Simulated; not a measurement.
**triplet GeSiH5Cl at 5 levels**

Aim: a comparison of 5 runs (UB3LYP/6-31G*, UCAM-B3LYP/def2-SVP, UPBE-QIDH/def2-SVP, RPA@PBE0/def2-SVP, UMP2/def2-SVP) of triplet GeSiH5Cl. 

The calculation is run with an electronic-structure code.

57 further runs of the same task are left out: 57 set aside as unsound or not needed.

## 1. Starting point

GeSiH5Cl: 8 atoms, total charge 0, spin state triplet. As SMILES of the parent species, `[SiH3][GeH2][Cl]`. The shape is that of a PBE0-D4/def2-TZVP optimisation. That shape belongs to the parent species and isn't relaxed for this state.

Bond lengths: Si1–Ge2 2.380 Å, Ge2–Cl3 2.169 Å, Si1–H4 1.487 Å, Si1–H5 1.484 Å, Si1–H6 1.484 Å, Ge2–H7 1.537 Å, Ge2–H8 1.537 Å. Some angles: Si1–Ge2–Cl3 106.5°, Si1–Ge2–H7 114.0°, Si1–Ge2–H8 114.0°, Cl3–Ge2–H7 106.1°, Cl3–Ge2–H8 106.1°, Ge2–Si1–H4 109.5°, Ge2–Si1–H5 108.9°, Ge2–Si1–H6 108.9°, H7–Ge2–H8 109.6°, H4–Si1–H5 109.7°.

## 2. A single-point energy at UB3LYP/6-31G(d) (spherical functions) (run 1)

in.yaml reads:

```yaml
crystal:
  periodic: [false, false, false]
  atoms:
    - {symbol: Si, position_ang: [-0.863600, 0.827300, -0.302500]}
    - {symbol: Ge, position_ang: [0.738300, -0.882000, 0.118400]}
    - {symbol: Cl, position_ang: [1.963100, -0.183700, 1.766200]}
    - {symbol: H, position_ang: [-1.744900, 0.416200, -1.427300]}
    - {symbol: H, position_ang: [-0.149800, 2.078700, -0.658900]}
    - {symbol: H, position_ang: [-1.678500, 1.035600, 0.920200]}
    - {symbol: H, position_ang: [1.703100, -1.135200, -1.051200]}
    - {symbol: H, position_ang: [0.124600, -2.213900, 0.579200]}
basis:
  gaussian:
    orbitals: 6-31G_st_-spherical.json
hamiltonian:
  xc: {name: B3LYP}
magnetization:
  spin_polarized: true
  initial_magnetization: 2
accuracy: high
output: {orbitals: {seedname: orbitals}}
```

The basis set 6-31G* is read from a file made from the Basis Set Exchange's data (not shown).

Started as:

```console
dft run in.yaml --threads 1 --pin off --max-ram 3480MiB --events-out events.jsonl --progress --plain --runs-dir runs
```

The program printed:

```text
Warning: RAYON_NUM_THREADS=1 ignored (pool sized by the plan → 1); use --threads N
Functional definition: B3LYP
  name "B3LYP"
  parameter a0 = 0.2
  parameter ax = 0.72
  parameter ac = 0.81
  exchange = (1 - a0 - ax)*slater_x + ax*b88_x + a0*exact_x
  correlation = (1 - ac)*vwn_rpa_c + ac*lyp_c
1674 factors; integrals over basis functions are off by at most 4.3e-9 eV
mean field evaluation 1: about -76988.2162 eV, gradient 1.0e1 eV
mean field evaluation 2: about -76988.5133 eV, gradient 8.2e0 eV
mean field evaluation 4: about -76988.6552 eV, gradient 1.5e0 eV
mean field evaluation 8: about -76988.8175 eV, gradient 2.1e-1 eV
mean field evaluation 16: about -76988.8182 eV, gradient 1.3e-3 eV
mean field evaluation 32: about -76988.8182 eV, gradient 3.7e-7 eV
mean field -76988.81823416 eV, -2829.2868852100 hartree, gradient 7.5e-8 eV, S^2 2.003217; 6 other end points of the search recorded, 0 dependent functions left out
reference -76988.81827883 eV, -2829.2868868518 hartree; 35, 33 occupied and 43, 45 virtual orbitals, 1674 factors
Total energy: -76988.81827883 eV, -2829.2868868518 hartree
```

It took 11 s on 1 thread of AMD EPYC 9R45 (Zen 5), shared host; peak memory 0.44 GiB.

## 3. A single-point energy at UCAM-B3LYP/def2-SVP (run 2)

in.yaml, as its differences from that of step 2:

```diff
@@ -12,9 +12,5 @@
 basis:
-  gaussian:
-    orbitals: 6-31G_st_-spherical.json
-hamiltonian:
-  xc: {name: B3LYP}
-magnetization:
-  spin_polarized: true
-  initial_magnetization: 2
+  gaussian: {orbitals: def2-SVP}
+magnetization: {spin_polarized: true, initial_magnetization: 2}
+hamiltonian: {xc: {name: CAM-B3LYP}}
 accuracy: high
```

Started as:

```console
dft run in.yaml --threads 1 --pin off --max-ram 3480MiB --events-out events.jsonl --progress --plain --runs-dir runs
```

The program printed:

```text
Warning: RAYON_NUM_THREADS=1 ignored (pool sized by the plan → 1); use --threads N
Functional definition: CAM-B3LYP
  name "CAM-B3LYP"
  parameter alpha = 0.19
  parameter beta = 0.46
  parameter omega = 0.33/bohr
[... 1 set-up line as earlier in the session ...]
  exchange = (1 - alpha - beta)*b88_x + beta*b88_x_sr(omega) + alpha*exact_x + beta*exact_x_lr(omega)
  correlation = (1 - ac)*vwn5_c + ac*lyp_c
1916 factors; integrals over basis functions are off by at most 4.8e-9 eV
433 factors; integrals over basis functions are off by at most 1.9e-9 eV
mean field evaluation 1: about -76984.3866 eV, gradient 1.2e1 eV
mean field evaluation 2: about -76984.4517 eV, gradient 1.2e1 eV
mean field evaluation 4: about -76984.9347 eV, gradient 7.5e-1 eV
mean field evaluation 8: about -76985.0463 eV, gradient 8.6e-2 eV
mean field evaluation 16: about -76985.0475 eV, gradient 8.2e-3 eV
mean field evaluation 32: about -76985.0476 eV, gradient 5.0e-6 eV
mean field -76985.04755099 eV, -2829.1483151596 hartree, gradient 4.3e-8 eV, S^2 2.005664; 6 other end points of the search recorded, 0 dependent functions left out
reference -76985.04757153 eV, -2829.1483159144 hartree; 35, 33 occupied and 58, 60 virtual orbitals, 1916 factors
Total energy: -76985.04757153 eV, -2829.1483159144 hartree
```

Wall time 14 s (1 thread of AMD EPYC 9R45 (Zen 5), shared host); peak memory 0.61 GiB.

Runs 3 to 4 aren't shown in full; the table further down has their settings and results.

## 4. The energy at UMP2/def2-SVP (run 5)

job.yaml reads:

```yaml
crystal:
  periodic: [false, false, false]
  atoms:
    - {symbol: Si, position_ang: [-0.863600, 0.827300, -0.302500]}
    - {symbol: Ge, position_ang: [0.738300, -0.882000, 0.118400]}
    - {symbol: Cl, position_ang: [1.963100, -0.183700, 1.766200]}
    - {symbol: H, position_ang: [-1.744900, 0.416200, -1.427300]}
    - {symbol: H, position_ang: [-0.149800, 2.078700, -0.658900]}
    - {symbol: H, position_ang: [-1.678500, 1.035600, 0.920200]}
    - {symbol: H, position_ang: [1.703100, -1.135200, -1.051200]}
    - {symbol: H, position_ang: [0.124600, -2.213900, 0.579200]}
basis:
  gaussian:
    orbitals: def2-SVP
magnetization:
  spin_polarized: true
  initial_magnetization: 2
correlation:
  method: mp2
  frozen_orbitals: {Cl: 5, Ge: 9, H: 0, Si: 5}
accuracy: high
```

Started as:

```console
dft run job.yaml --threads 1 --pin off --max-ram 3480MiB --events-out events.jsonl --progress --plain --runs-dir runs
```

The program printed:

```text
Warning: RAYON_NUM_THREADS=1 ignored (pool sized by the plan → 1); use --threads N
Functional definition: HF
  name "HF"
  exchange = exact_x
  correlation = 0
1916 factors; integrals over basis functions are off by at most 4.8e-9 eV
mean field evaluation 1: about -76898.0766 eV, gradient 1.2e1 eV
mean field evaluation 2: about -76898.1271 eV, gradient 1.2e1 eV
mean field evaluation 4: about -76899.6654 eV, gradient 2.3e0 eV
mean field evaluation 8: about -76899.7989 eV, gradient 4.7e-1 eV
mean field evaluation 16: about -76899.8329 eV, gradient 3.8e-7 eV
mean field evaluation 32: about -76899.0957 eV, gradient 4.1e0 eV
mean field evaluation 64: about -76899.6749 eV, gradient 3.3e0 eV
mean field evaluation 96: about -76899.7096 eV, gradient 6.6e-1 eV
mean field -76899.83286898 eV, -2826.0167333562 hartree, gradient 2.2e-8 eV, S^2 2.013460; 10 other end points of the search recorded, 0 dependent functions left out
19 core orbitals not correlated: weight in the atoms' cores, before any rotation towards them, 1.000 or more for the frozen orbitals, at most 0.000 for the correlated occupied ones
reference -76899.83286898 eV, -2826.0167333562 hartree; 16, 14 occupied and 58, 60 virtual orbitals, 1916 factors
second order -12.66474512 eV of doubles, -0.00000000 eV of singles
Total energy: -76912.49761410 eV, -2826.4821541548 hartree
```

It took 9.9 s on 1 thread of AMD EPYC 9R45 (Zen 5), shared host; peak memory 0.6 GiB.

## 5. Overview of the runs

```
run                                level  frozen core orbitals   energy (Eh)  HOMO energy (eV)   ⟨S²⟩  wall time
  1  UB3LYP/6-31G* (spherical functions)                     –  -2829.286887             -2.43  2.003       11 s
  2                  UCAM-B3LYP/def2-SVP                     –  -2829.148316             -3.49  2.006       14 s
  3                   UPBE-QIDH/def2-SVP                    19  -2827.937956             -3.85  2.010       14 s
  4                    RPA@PBE0/def2-SVP                    19  -2826.718712                 –  2.004       15 s
  5                        UMP2/def2-SVP                    19  -2826.482154                 –  2.013      9.9 s
```

## 6. Summary of results

| quantity | value |
| --- | --- |
| run 5: total energy | -2826.48215 Eh |
| run 5: correlation energy (19 core orbitals frozen) | -465.4 mEh |
| run 5: ⟨S²⟩ of the reference determinant | 2.013 |

What this shows: Totals of different functionals can't be ranked against each other. All runs together took 63 s, the longest 15 s.
